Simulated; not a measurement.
This script drives the DFT code, driven from Python.

The script, `run_scan.py`:
```python
# -*- coding: utf-8 -*-
"""Stretching a bond of C2H6BN, the rest held rigid."""

import dft as az
import numpy as np


def main():
    geometry_ang = [
        ("C", (-0.3661, 1.0965, 0.3712)),
        ("N", (0.5, 0.3484, -0.4758)),
        ("B", (-0.2739, -0.9256, -1.0348)),
        ("C", (0.9, -0.8989, 0.1171)),
        ("H", (-1.1882, 0.5351, 0.8769)),
        ("H", (0.1744, 1.7151, 1.116)),
        ("H", (-0.9074, 1.8877, -0.2764)),
        ("H", (-1.0083, -1.4388, -1.7099)),
        ("H", (0.4308, -1.0792, 1.1849)),
        ("H", (1.8218, -1.2915, -0.1662)),
    ]
    mol = az.Crystal.molecule()
    for symbol, xyz in geometry_ang:
        mol = mol.atom(symbol, xyz)

    symbols = [site.symbol for site in mol.cartesian_sites]
    start = np.array([site.position_ang for site in mol.cartesian_sites])
    axis = (start[4] - start[0]) / np.linalg.norm(start[4] - start[0])
    moving = [4]
    lengths, energies = [0.983, 1.027, 1.072, 1.117, 1.161, 1.206, 1.251, 1.318], []
    for length in lengths:
        xyz = start.copy()
        xyz[moving] += (length - np.linalg.norm(start[4] - start[0])) * axis
        point = az.Crystal.molecule()
        for symbol, place in zip(symbols, xyz):
            point = point.atom(symbol, place.tolist())
        setup = point.calculation().basis(gaussian="def2-SVP").functional("PBE")
        summary = setup.run(threads=1, pin="off").report
        energies.append(summary["free_energy_ev"])
        print(f"r = {length:6.3f} A  E = {energies[-1]:.5f} eV  <S^2> = {abs(summary['mean_field']['state']['spin_squared']):.3f}")

    # quartic fit about the minimum
    fit = np.polynomial.Polynomial.fit(lengths, np.array(energies) - min(energies), 4).convert()
    roots = [r.real for r in fit.deriv().roots() if abs(r.imag) < 1e-9 and fit.deriv(2)(r.real) > 0]
    r_e = min(roots, key=lambda r: abs(r - lengths[int(np.argmin(energies))]))
    print(f"minimum of the fit at {r_e:.4f} A, force constant {fit.deriv(2)(r_e):.2f} eV/A^2")


if __name__ == "__main__":
    main()
```

It is started by `python run_scan.py`. Estimate its wall time and peak memory on 1 thread of Arm Neoverse V1, with other jobs on the host.

It took about 15 s, with a peak of 0.18 GiB, for 8 runs of the engine.

```console
$ python run_scan.py
r =  0.983 A  E = -4326.02358 eV  <S^2> = 0.000
r =  1.027 A  E = -4326.22941 eV  <S^2> = 0.000
r =  1.072 A  E = -4326.34061 eV  <S^2> = 0.000
r =  1.117 A  E = -4326.37426 eV  <S^2> = 0.000
r =  1.161 A  E = -4326.34976 eV  <S^2> = 0.000
r =  1.206 A  E = -4326.28029 eV  <S^2> = 0.000
r =  1.251 A  E = -4326.17731 eV  <S^2> = 0.000
r =  1.318 A  E = -4325.98097 eV  <S^2> = 0.000
minimum of the fit at 1.1178 A, force constant 29.12 eV/A^2
```

Total energies depend on the basis set; only differences at equal settings carry meaning. The rest of the molecule is held rigid at a force-field or estimated start geometry, and the basis set is modest; single-reference methods fail as a bond breaks. The orbitals are restricted, so S² is zero by construction.
